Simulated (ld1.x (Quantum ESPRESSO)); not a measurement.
# A TM potential for tungsten, from input to tests

Do these settings give a usable potential? It is generated, then checked for transferability, scattering, ghosts and hardness.

Program: ld1.x (Quantum ESPRESSO) 7.5. Reference atom: PBEsol, scalar-relativistic, spherical and spin-unpolarised. All values are calculated.

### Step 1. Settings

Typed settings, in words:

* element: tungsten (W, Z = 74)
* type: norm-conserving Troullier–Martins (Kleinman–Bylander form)
* frozen core: [Kr] 4d10 4f14
* valence charge: 14
* reference configuration: 5s2 5p6 5d4 6s2 6p0
* partial waves: 5s (bound): rc 1.40 bohr; 5p (bound): rc 1.30 bohr; 5d (bound): rc 2.65 bohr
* occupied shells without a wave: 6s
* local potential: all-electron potential smoothed inside 1.25 bohr (lloc = -2)
* core correction: a·sin(br)/r model core inside 0.75 bohr

An earlier all-electron run gives the scale for the radii.

All-electron outer shells of the reference configuration (PBEsol, scalar-relativistic, ld1.x):

```json
{"shell": "4d", "level (eV)": "-238.27", "outermost node (bohr)": "0.22", "outermost maximum (bohr)": "0.45"}
{"shell": "5s", "level (eV)": "-79.11", "outermost node (bohr)": "0.53", "outermost maximum (bohr)": "0.96"}
{"shell": "5p", "level (eV)": "-43.22", "outermost node (bohr)": "0.57", "outermost maximum (bohr)": "1.09"}
{"shell": "4f", "level (eV)": "-33.24", "outermost node (bohr)": "–", "outermost maximum (bohr)": "0.43"}
{"shell": "6s", "level (eV)": "-5.75", "outermost node (bohr)": "1.28", "outermost maximum (bohr)": "2.64"}
{"shell": "5d", "level (eV)": "-4.51", "outermost node (bohr)": "0.63", "outermost maximum (bohr)": "1.49"}
{"shell": "6p", "level (eV)": "-1.33", "outermost node (bohr)": "1.54", "outermost maximum (bohr)": "3.70"}
```

### Step 2. Generating the potential

File W.in:

```
 &input
   title='W', zed=74., rel=1, dft='PBESOL', iswitch=3,
   config='[Xe] 4f14 5d4 6s2 6p0',
   nld=3, rlderiv=2.90, eminld=-8.0, emaxld=5.0, deld=0.04
 /
 &inputp
   pseudotype=2, tm=.true., lloc=-2, rcloc=1.25,
   nlcc=.true., rcore=0.75,
   file_pseudopw='W.UPF', file_wfcaegen='ae.wfc', file_wfcncgen='nc.wfc', file_beta='beta', file_chi='chi'
 /
3
5S  1  0   2.00   0.00  1.40  1.40  0.0
5P  2  1   6.00   0.00  1.30  1.30  0.0
5D  3  2   4.00   0.00  2.65  2.65  0.0
 &test
   configts(1)='5s2 5p6 5d4 6s2 6p0'
 /
```

Run with:

```console
$ ld1.x < W.in > W.out
```

What the program wrote to W.out (without the banner and most projector matrices):

```text
     Program LD1 v.7.5
     --------------------------- All-electron run ----------------------------

     W
     scalar relativistic calculation

     atomic number is 74.00
     dft =PBESOL   lsd =0 sic =0 latt =0  beta=0.20 tr2=1.0E-14
     Exchange-correlation= PBESOL
                           (   1   4  10   8   0   0   0)
     mesh =1273 r(mesh) =  99.08072 a.u. xmin = -7.00 dx = 0.01250
     1 Ry =  13.60569312 eV, c = 137.03599908

     n l     nl                  e(Ry)          e(Ha)          e(eV)
     1 0     1S 1( 2.00)     -5106.1401     -2553.0700    -69472.5750
     2 0     2S 1( 2.00)      -881.3270      -440.6635    -11991.0646
     2 1     2P 1( 6.00)      -770.7920      -385.3960    -10487.1593
     3 0     3S 1( 2.00)      -202.9587      -101.4793     -2761.3933
     3 1     3P 1( 6.00)      -170.2322       -85.1161     -2316.1277
     4 0     4S 1( 2.00)       -41.8458       -20.9229      -569.3409
     4 1     4P 1( 6.00)       -31.1112       -15.5556      -423.2890
     3 2     3D 1(10.00)      -132.5923       -66.2962     -1804.0105
     5 0     5S 1( 2.00)        -5.8143        -2.9071       -79.1074
     5 1     5P 1( 6.00)        -3.1767        -1.5883       -43.2212
     4 2     4D 1(10.00)       -17.5123        -8.7561      -238.2667
     4 3     4F 1(14.00)        -2.4430        -1.2215       -33.2382
     5 2     5D 1( 4.00)        -0.3316        -0.1658        -4.5117
     6 0     6S 1( 2.00)        -0.4223        -0.2112        -5.7458
     6 1     6P 1( 0.00)        -0.0979        -0.0489        -1.3315

     final scf error:  2.3E-15 reached in  33 iterations

     Etot =  -32275.537659 Ry,  -16137.768830 Ha, -439131.060773 eV

     Ekin =   35567.121355 Ry,   17783.560677 Ha,  483915.338421 eV
     Encl =  -79818.466412 Ry,  -39909.233206 Ha,-1085985.559546 eV
     Eh   =   12611.683664 Ry,    6305.841832 Ha,  171590.697692 eV
     Exc  =    -635.876266 Ry,    -317.938133 Ha,   -8651.537340 eV

     normalization and overlap integrals

     s(1S/1S) =  1.000000  <r> =   0.0183  <r2> =    0.0005  r(max) =   0.0115
     s(2S/2S) =  1.000000  <r> =   0.0776  <r2> =    0.0071  r(max) =   0.0653
     s(2P/2P) =  1.000000  <r> =   0.0694  <r2> =    0.0059  r(max) =   0.0541
     s(3S/3S) =  1.000000  <r> =   0.2011  <r2> =    0.0462  r(max) =   0.1842
     s(3P/3P) =  1.000000  <r> =   0.2014  <r2> =    0.0470  r(max) =   0.1842
     s(4S/4S) =  1.000000  <r> =   0.4496  <r2> =    0.2282  r(max) =   0.4204
     s(4P/4P) =  1.000000  <r> =   0.4781  <r2> =    0.2601  r(max) =   0.4419
     s(3D/3D) =  1.000000  <r> =   0.1824  <r2> =    0.0390  r(max) =   0.1490
     s(5S/5S) =  1.000000  <r> =   1.0667  <r2> =    1.2791  r(max) =   0.9593
     s(5P/5P) =  1.000000  <r> =   1.2493  <r2> =    1.7719  r(max) =   1.0870
     s(4D/4D) =  1.000000  <r> =   0.5115  <r2> =    0.3032  r(max) =   0.4531
     s(4F/4F) =  1.000000  <r> =   0.6078  <r2> =    0.4646  r(max) =   0.4310
     s(5D/5D) =  1.000000  <r> =   2.0716  <r2> =    5.2601  r(max) =   1.4858
     s(6S/6S) =  1.000000  <r> =   3.1621  <r2> =   11.4190  r(max) =   2.6404
     s(6P/6P) =  1.000000  <r> =   4.7859  <r2> =   27.0086  r(max) =   3.7004

     ------------------------ End of All-electron run ------------------------

     --------------------- Generating NC pseudopotential ---------------------

      Generating local potential from pseudized AE potential:
      Matching radius rcloc =   1.2500
      Enforcing V''(0)=0 (lloc=-2)

      Local pseudo, rcloc= 1.247 Estimated cut-off energy=    20.30 Ry

      Computing core charge for nlcc:

       r > 0.76 : true rho core
       r < 0.76 : rho core = a sin(br)/r    a=  61.64  b=   3.46

      Integrated core pseudo-charge :  21.16

      Wfc   5S  rcut= 1.413  Using Troullier-Martins method

      Wfc   5P  rcut= 1.311  Using Troullier-Martins method

      Wfc   5D  rcut= 2.640  Using Troullier-Martins method

     ------------------- End of pseudopotential generation -------------------

     [... the all-electron block is printed once more ...]


     Computing logarithmic derivative in   2.89998
     Computing logarithmic derivative in   2.89998
     Computing the partial wave expansion
     R is outside the sphere for l=    0 j= 0.00
     R is outside the sphere for l=    1 j= 0.00
     R is outside the sphere for l=    2 j= 0.00

     ---------------------- Testing the pseudopotential ----------------------

     W
     scalar relativistic calculation

     atomic number is 74.00   valence charge is 14.00
     dft =PBESOL   lsd =0 sic =0 latt =0  beta=0.20 tr2=1.0E-14
     mesh =1273 r(mesh) =  99.08072 xmin = -7.00 dx = 0.01250

     n l     nl             e AE (Ry)        e PS (Ry)    De AE-PS (Ry)
     1 0     5S   1( 2.00)       -5.81428       -5.81430        0.00002
     2 1     5P   1( 6.00)       -3.17670       -3.17674        0.00004
     3 2     5D   1( 4.00)       -0.33160       -0.33160        0.00000
     2 0     6S   1( 2.00)       -0.42231       -0.43861        0.01630  !
     3 1     6P   1( 0.00)       -0.09787       -0.09905        0.00119

     eps = 5.2E-15  iter = 17

     Etot =  -32275.537659 Ry,  -16137.768830 Ha, -439131.060773 eV
     Etotps =  -192.467685 Ry,     -96.233842 Ha,   -2618.656258 eV

     Ekin =      40.462475 Ry,      20.231237 Ha,     550.520011 eV
     Encl =    -278.299839 Ry,    -139.149919 Ha,   -3786.462204 eV
     Ehrt =     107.329766 Ry,      53.664883 Ha,    1460.295865 eV
     Ecxc =     -75.593928 Ry,     -37.796964 Ha,   -1028.507783 eV
     (Ecc =     -55.121170 Ry,     -27.560585 Ha,    -749.961728 eV)
     Epseu=      13.633841 Ry,       6.816920 Ha,     185.497853 eV

     ---------------------- End of pseudopotential test ----------------------
```

It took 2.4 s on 1 thread, shared host. (Generation and the later configuration tests together.)

Partial waves on a coarse radial grid (AE all-electron, PS pseudo):

```csv
r (bohr),5s AE,5s PS
0.132,0.3934,0.1201
0.265,-0.2972,0.2522
0.398,-0.5784,0.4064
0.530,-0.0063,0.5876
0.663,0.6278,0.7901
0.795,1.0107,0.9763
0.928,1.1481,1.0926
1.060,1.1196,1.0967
1.193,1.0023,0.9990
1.325,0.8518,0.8517
1.458,0.6975,0.6975
1.590,0.5579,0.5579
1.723,0.4374,0.4374
1.855,0.3390,0.3390
1.988,0.2595,0.2595
2.120,0.1975,0.1975
2.252,0.1494,0.1494
2.385,0.1122,0.1122
2.518,0.0839,0.0839
2.650,0.0627,0.0627
2.782,0.0467,0.0467
2.915,0.0346,0.0346
3.048,0.0256,0.0256
3.180,0.0190,0.0190
3.312,0.0140,0.0140
3.445,0.0103,0.0103
```

### Step 3. Testing the new file in other configurations

File W.test.in:

```
 &input
   title='W', zed=74., rel=1, dft='PBESOL', iswitch=2,
   config='[Xe] 4f14 5d4 6s2 6p0'
 /
 &test
   file_pseudo='W.UPF', nconf=8,
   configts(1)='5s2 5p6 5d4 6s2 6p0',
   configts(2)='5s2 5p6 5d4 6s1 6p0',
   configts(3)='5s2 5p6 5d4 6s0 6p0',
   configts(4)='5s2 5p6 5d3 6s0 6p0',
   configts(5)='5s2 5p6 5d3 6s2 6p1',
   configts(6)='5s2 5p6 5d5 6s1 6p0',
   configts(7)='5s2 5p5 5d4 6s2 6p0',
   configts(8)='5s2 5p6 5d4.5 6s1.5 6p0'
 /
```

Run with:

```console
$ ld1.x < W.test.in > W.test.out
```

W.test.out, the pseudopotential blocks:

```text
     ---------------------- Testing the pseudopotential ----------------------

     W
     scalar relativistic calculation

     atomic number is 74.00   valence charge is 14.00
     dft =PBESOL   lsd =0 sic =0 latt =0  beta=0.20 tr2=1.0E-14
     mesh =1273 r(mesh) =  99.08072 xmin = -7.00 dx = 0.01250

     n l     nl             e AE (Ry)        e PS (Ry)    De AE-PS (Ry)
     1 0     5S   1( 2.00)       -5.81428       -5.81430        0.00002
     2 1     5P   1( 6.00)       -3.17670       -3.17674        0.00004
     3 2     5D   1( 4.00)       -0.33160       -0.33160        0.00000
     2 0     6S   1( 2.00)       -0.42231       -0.43861        0.01630  !
     3 1     6P   1( 0.00)       -0.09787       -0.09905        0.00119

     eps = 6.0E-15  iter = 17

     Etot =  -32275.537659 Ry,  -16137.768830 Ha, -439131.060774 eV
     Etotps =  -192.467685 Ry,     -96.233843 Ha,   -2618.656259 eV

     Ekin =      40.462474 Ry,      20.231237 Ha,     550.520010 eV
     Encl =    -278.299839 Ry,    -139.149919 Ha,   -3786.462204 eV
     Ehrt =     107.329766 Ry,      53.664883 Ha,    1460.295866 eV
     Ecxc =     -75.593928 Ry,     -37.796964 Ha,   -1028.507783 eV
     (Ecc =     -55.121170 Ry,     -27.560585 Ha,    -749.961728 eV)
     Epseu=      13.633841 Ry,       6.816920 Ha,     185.497853 eV

     ---------------------- End of pseudopotential test ----------------------

     ---------------------- Testing the pseudopotential ----------------------

     W
     [...]
     n l     nl             e AE (Ry)        e PS (Ry)    De AE-PS (Ry)
     1 0     5S   1( 2.00)       -6.36615       -6.39164        0.02549  !
     2 1     5P   1( 6.00)       -3.73018       -3.75241        0.02223  !
     3 2     5D   1( 4.00)       -0.86540       -0.88536        0.01996  !
     2 0     6S   1( 1.00)       -0.89848       -0.94225        0.04377  !
     3 1     6P   1( 0.00)       -0.49824       -0.52466        0.02642  !

     eps = 5.4E-15  iter = 12

     Etot =  -32274.881712 Ry,  -16137.440856 Ha, -439122.136148 eV
     Etotps =  -191.782310 Ry,     -95.891155 Ha,   -2609.331250 eV
     dEtot_ae =       0.655948 Ry
     dEtot_ps =       0.685376 Ry,   Delta E=      -0.029428 Ry

     [...]
     ---------------------- End of pseudopotential test ----------------------

     ---------------------- Testing the pseudopotential ----------------------

     W
     [...]
     n l     nl             e AE (Ry)        e PS (Ry)    De AE-PS (Ry)
     1 0     5S   1( 2.00)       -6.99639       -7.05252        0.05613  !
     2 1     5P   1( 6.00)       -4.36014       -4.40834        0.04819  !
     3 2     5D   1( 4.00)       -1.46302       -1.50769        0.04467  !
     2 0     6S   1( 0.00)       -1.41469       -1.49765        0.08296  !
     3 1     6P   1( 0.00)       -0.94600       -1.01135        0.06536  !

     eps = 8.9E-15  iter = 14

     Etot =  -32273.728137 Ry,  -16136.864069 Ha, -439106.440968 eV
     Etotps =  -190.566014 Ry,     -95.283007 Ha,   -2592.782703 eV
     dEtot_ae =       1.809522 Ry
     dEtot_ps =       1.901671 Ry,   Delta E=      -0.092149 Ry

     [...]
     ---------------------- End of pseudopotential test ----------------------

     ---------------------- Testing the pseudopotential ----------------------

     W
     [...]
     n l     nl             e AE (Ry)        e PS (Ry)    De AE-PS (Ry)
     1 0     5S   1( 2.00)       -7.93830       -7.99980        0.06149  !
     2 1     5P   1( 6.00)       -5.28153       -5.33514        0.05361  !
     3 2     5D   1( 3.00)       -2.28777       -2.33882        0.05105  !
     2 0     6S   1( 0.00)       -2.07446       -2.18360        0.10914  !
     3 1     6P   1( 0.00)       -1.51670       -1.60632        0.08962  !

     eps = 2.9E-15  iter = 21

     Etot =  -32271.861003 Ry,  -16135.930502 Ha, -439081.037318 eV
     Etotps =  -188.650378 Ry,     -94.325189 Ha,   -2566.719153 eV
     dEtot_ae =       3.676656 Ry
     dEtot_ps =       3.817307 Ry,   Delta E=      -0.140651 Ry

     [...]
     ---------------------- End of pseudopotential test ----------------------

     ---------------------- Testing the pseudopotential ----------------------

     W
     [...]
     n l     nl             e AE (Ry)        e PS (Ry)    De AE-PS (Ry)
     1 0     5S   1( 2.00)       -6.10463       -6.09621       -0.00842  !
     2 1     5P   1( 6.00)       -3.45381       -3.44755       -0.00626  !
     3 2     5D   1( 3.00)       -0.54112       -0.53659       -0.00453
     2 0     6S   1( 2.00)       -0.54702       -0.56300        0.01598  !
     3 1     6P   1( 1.00)       -0.17474       -0.17057       -0.00417

     eps = 7.9E-15  iter = 16

     Etot =  -32275.238864 Ry,  -16137.619432 Ha, -439126.995461 eV
     Etotps =  -192.169736 Ry,     -96.084868 Ha,   -2614.602459 eV
     dEtot_ae =       0.298795 Ry
     dEtot_ps =       0.297949 Ry,   Delta E=       0.000846 Ry

     [...]
     ---------------------- End of pseudopotential test ----------------------

     ---------------------- Testing the pseudopotential ----------------------

     W
     [...]
     n l     nl             e AE (Ry)        e PS (Ry)    De AE-PS (Ry)
     1 0     5S   1( 2.00)       -5.67185       -5.68549        0.01364  !
     2 1     5P   1( 6.00)       -3.04420       -3.05421        0.01001  !
     3 2     5D   1( 5.00)       -0.24561       -0.25272        0.00711  !
     2 0     6S   1( 1.00)       -0.38043       -0.40170        0.02127  !
     3 1     6P   1( 0.00)       -0.08111       -0.08582        0.00471

     eps = 5.3E-15  iter = 12

     Etot =  -32275.424251 Ry,  -16137.712126 Ha, -439129.517774 eV
     Etotps =  -192.338852 Ry,     -96.169426 Ha,   -2616.903402 eV
     dEtot_ae =       0.113408 Ry
     dEtot_ps =       0.128833 Ry,   Delta E=      -0.015424 Ry

     [...]
     ---------------------- End of pseudopotential test ----------------------

     ---------------------- Testing the pseudopotential ----------------------

     W
     [...]
     n l     nl             e AE (Ry)        e PS (Ry)    De AE-PS (Ry)
     1 0     5S   1( 2.00)       -6.73457       -6.75742        0.02286  !
     2 1     5P   1( 5.00)       -4.05798       -4.07455        0.01658  !
     3 2     5D   1( 4.00)       -1.07543       -1.08175        0.00632  !
     2 0     6S   1( 2.00)       -0.99401       -1.03080        0.03679  !
     3 1     6P   1( 0.00)       -0.55219       -0.56889        0.01671  !

     eps = 5.2E-15  iter = 15

     Etot =  -32271.938004 Ry,  -16135.969002 Ha, -439082.084970 eV
     Etotps =  -188.855536 Ry,     -94.427768 Ha,   -2569.510464 eV
     dEtot_ae =       3.599655 Ry
     dEtot_ps =       3.612149 Ry,   Delta E=      -0.012494 Ry

     [...]
     ---------------------- End of pseudopotential test ----------------------

     ---------------------- Testing the pseudopotential ----------------------

     W
     [...]
     n l     nl             e AE (Ry)        e PS (Ry)    De AE-PS (Ry)
     1 0     5S   1( 2.00)       -5.73948       -5.74664        0.00716  !
     2 1     5P   1( 6.00)       -3.10715       -3.11243        0.00528  !
     3 2     5D   1( 4.50)       -0.28611       -0.28983        0.00371
     2 0     6S   1( 1.50)       -0.40029       -0.41908        0.01879  !
     3 1     6P   1( 0.00)       -0.08884       -0.09187        0.00302

     eps = 7.0E-15  iter = 13

     Etot =  -32275.486470 Ry,  -16137.743235 Ha, -439130.364305 eV
     Etotps =  -192.408513 Ry,     -96.204257 Ha,   -2617.851185 eV
     dEtot_ae =       0.051189 Ry
     dEtot_ps =       0.059172 Ry,   Delta E=      -0.007982 Ry

     [...]
     ---------------------- End of pseudopotential test ----------------------
```

The tests as a table, with energies relative to 5s2 5p6 5d4 6s2 6p0.

| valence configuration | charge | ΔE all-electron (eV) | error AE − PS (meV) |
| --- | --- | --- | --- |
| 5s2 5p6 5d4 6s1 6p0 | +1 | 8.925 | -400 |
| 5s2 5p6 5d4 6s0 6p0 | +2 | 24.620 | -1254 |
| 5s2 5p6 5d3 6s0 6p0 | +3 | 50.023 | -1914 |
| 5s2 5p6 5d3 6s2 6p1 | 0 | 4.065 | +12 |
| 5s2 5p6 5d5 6s1 6p0 | 0 | 1.543 | -210 |
| 5s2 5p5 5d4 6s2 6p0 | +1 | 48.976 | -170 |
| 5s2 5p6 5d4.5 6s1.5 6p0 | 0 | 0.696 | -109 |

### Step 4. Scattering by logarithmic derivatives

Taken from the files of the generation run. The phase is arctan(r·u′/u) with u = r·R, unwrapped, with energies in Ry. A pole is an energy at which the radial function vanishes at the test radius. The pseudo phase is shifted by a multiple of π to meet the all-electron one at the reference energy. Levels narrower than the energy grid can be missing from the poles. The last column is the largest difference on the grid between −1 and +1 Ry.

```tsv
channel	radius (bohr)	reference (Ry)	poles AE	poles PS	window around the reference with phases within 0.05 rad (Ry)	largest difference near zero (rad)
s	2.90	-5.81	-5.82, 1.32	-5.82, 1.17	below -0.8	0.095
p	2.90	-3.18	-3.13, 2.73	-3.13, 2.66	the whole range	0.032
d	2.90	-0.33	0.07	0.07	below 2.1	0.002
```

Phases (rad) along the scan:

```csv
E (Ry),s AE,s PS,p AE,p PS
-8.00,1.441,1.441,1.443,1.443
-7.52,1.436,1.436,1.439,1.439
-7.04,1.430,1.430,1.434,1.434
-6.56,1.423,1.423,1.428,1.428
-6.08,1.412,1.412,1.422,1.422
-5.60,-1.721,-1.721,1.414,1.414
-5.12,-1.736,-1.736,1.405,1.405
-4.64,-1.748,-1.748,1.394,1.394
-4.16,-1.762,-1.762,1.378,1.378
-3.68,-1.778,-1.778,1.349,1.349
-3.20,-1.800,-1.800,-0.856,-0.858
-2.72,-1.829,-1.829,-1.763,-1.763
-2.24,-1.872,-1.873,-1.804,-1.804
-1.76,-1.944,-1.946,-1.845,-1.845
-1.28,-2.089,-2.097,-1.902,-1.903
-0.80,-2.512,-2.555,-1.998,-2.000
-0.32,-3.755,-3.847,-2.201,-2.205
0.16,-4.394,-4.431,-2.788,-2.809
0.64,-4.590,-4.614,-3.896,-3.921
1.12,-4.684,-4.705,-4.372,-4.383
1.60,-4.747,-4.769,-4.547,-4.555
2.08,-4.798,-4.827,-4.637,-4.644
2.56,-4.849,-4.894,-4.696,-4.702
3.04,-4.912,-4.995,-4.741,-4.748
3.52,-5.008,-5.214,-4.781,-4.790
4.00,-5.201,-6.026,-4.823,-4.836
4.48,-5.775,-7.247,-4.874,-4.895
4.96,-6.964,-7.579,-4.947,-4.988
```

### Step 5. Cutoff and ghost test in a Bessel basis

A separate test, outside the generator: the pseudo-atom's Hamiltonian at the reference potential is diagonalised in spherical Bessel functions j_l(qr) that vanish at 20 bohr, with q² up to the cutoff.

All-electron valence levels (Ry): 5s -5.8143, 6s -0.4223, 5p -3.1767, 6p -0.0979, 5d -0.3316. The lowest levels of each channel (Ry) by cutoff; the last column sums, over occupied levels, occupation times the distance from the level at 400 Ry. A positive value is a state of the box, at any cutoff.

```csv
cutoff (Ry),s #1,s #2,p #1,p #2,d #1,f #1,Σ f·Δε (mRy)
8,-5.4022,-0.4017,-2.5452,-0.0585,-0.0858,0.1100,5670.4
15,-5.4532,-0.4146,-3.0586,-0.0925,-0.2700,0.1100,1725.4
30,-5.7552,-0.4320,-3.0996,-0.0954,-0.3315,0.1100,594.6
45,-5.7923,-0.4350,-3.1610,-0.0982,-0.3316,0.1100,145.7
60,-5.8007,-0.4365,-3.1726,-0.0988,-0.3316,0.1100,56.0
90,-5.8133,-0.4384,-3.1745,-0.0989,-0.3316,0.1100,15.7
100,-5.8133,-0.4385,-3.1758,-0.0990,-0.3316,0.1100,7.9
140,-5.8142,-0.4386,-3.1766,-0.0990,-0.3316,0.1100,1.1
160,-5.8143,-0.4386,-3.1766,-0.0990,-0.3316,0.1100,0.6
200,-5.8143,-0.4386,-3.1767,-0.0990,-0.3316,0.1100,0.1
400,-5.8143,-0.4386,-3.1767,-0.0990,-0.3316,0.1100,0.0
```

The sum stays within 10 mRy from 100 Ry and within 1 mRy from 160 Ry. The sum leaves out empty levels, which can need more. Ghost test: no level below the all-electron spectrum of its channel (s, p, d, f tested).

### Step 6. Summary of results

```
                                                quantity                               value
               cutoffs for 10 and 1 mRy, occupied levels                   100 Ry and 160 Ry
                                            bound ghosts                          none found
                       largest miss of a reference level                        222 meV (6s)
                            largest test error (AE − PS)  -1914 meV, for 5s2 5p6 5d3 6s0 6p0
largest phase difference near zero energy, channels read                           0.095 rad
```

**Reading.** Already in the reference configuration the 6s level is off by 222 meV; it has no partial wave or projector of its own. By total energies transferability is poor: the largest error is 1914 meV on 50.0 eV, for 5s2 5p6 5d3 6s0 6p0. That test lies far up in energy; among those under 40 eV, nearer to bonding, the largest error is 1254 meV. By its cutoff, 100 Ry for the looser tolerance, it is hard. No bound ghost shows below the valence levels. Of the channels read, s scatters worst near zero energy, by up to 0.09 rad. Note that the frozen 4f shell (-33 eV) lies no deeper than the valence 5s shell (-79 eV).
